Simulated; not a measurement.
# FGaH2: the cost of one run

Program: the Python package of the program. The levels of theory stand in the script. These are calculated values, not measurements.

## 1. Starting point

Bond lengths: F1–Ga2 1.853 Å, Ga2–H3 1.637 Å, Ga2–H4 1.662 Å. Angles: F1–Ga2–H3 95.7°, F1–Ga2–H4 97.9°, H3–Ga2–H4 133.8°.

The script holds or builds the structure itself.

## 2. The code

Contents of x2c_fgah2.py:

```python
"""Scalar relativity in FGaH2."""

from dataclasses import dataclass
import warnings

import dft as az
from ase import Atoms
import numpy as np


@dataclass
class RunConfig:
    xc: str = "b3lyp"
    vdw: str = "d3bj"


opts = RunConfig()


def main() -> None:
    warnings.simplefilter("ignore", az.DeckWarning)

    atoms = Atoms(["F", "Ga", "H", "H"], positions=[
        [-0.4841, -0.557, 1.3241],
        [-0.0759, 0.4117, -0.2022],
        [-0.9325, -0.5331, -1.2292],
        [1.548, 0.618, 0.0871],
    ])
    geometry = az.Crystal.molecule_from_ase(atoms)

    base = geometry.calculation()
    base = base.functional(opts.xc, dispersion=opts.vdw).forces()
    # a set contracted for a scalar-relativistic Hamiltonian goes with the relativistic run
    sets = {"none": "cc-pVTZ", "scalar": "cc-pVTZ-DK"}
    found = {kind: base.basis(gaussian=basis).pseudopotentials(relativity=kind).run(threads=1).report for kind, basis in sets.items()}
    for kind, each in found.items():
        dipole = 4.803205 * np.linalg.norm(each["charge_distribution"]["dipole_moment_e_ang"])
        print(f"{kind:7s} E = {each['free_energy_ev']:.4f} eV  dipole {dipole:.3f} D  largest force component {np.abs(each['forces_ev_ang']).max():.4f} eV/A")
    print(f"relativity lowers the total energy by {found['none']['free_energy_ev'] - found['scalar']['free_energy_ev']:.3f} eV")


if __name__ == "__main__":
    main()
```

## 3. The input behind the calls

The engine receives this input (first run):

```yaml
crystal:
  periodic: [false, false, false]
  atoms:
    - { symbol: F, position_ang: [-0.4841, -0.557, 1.3241] }
    - { symbol: Ga, position_ang: [-0.0759, 0.4117, -0.2022] }
    - { symbol: H, position_ang: [-0.9325, -0.5331, -1.2292] }
    - { symbol: H, position_ang: [1.548, 0.618, 0.0871] }
basis:
  gaussian:
    orbitals: cc-pVTZ
hamiltonian:
  xc: b3lyp
  dispersion: d3bj
  pseudopotentials:
    relativity: none
output:
  forces: true
```

## 4. Running it

Run with:

```console
$ python x2c_fgah2.py
```

What time and memory should one allow on 1 thread of Arm Neoverse V1, shared host?

About 5.3 s, with a peak of 0.22 GiB.
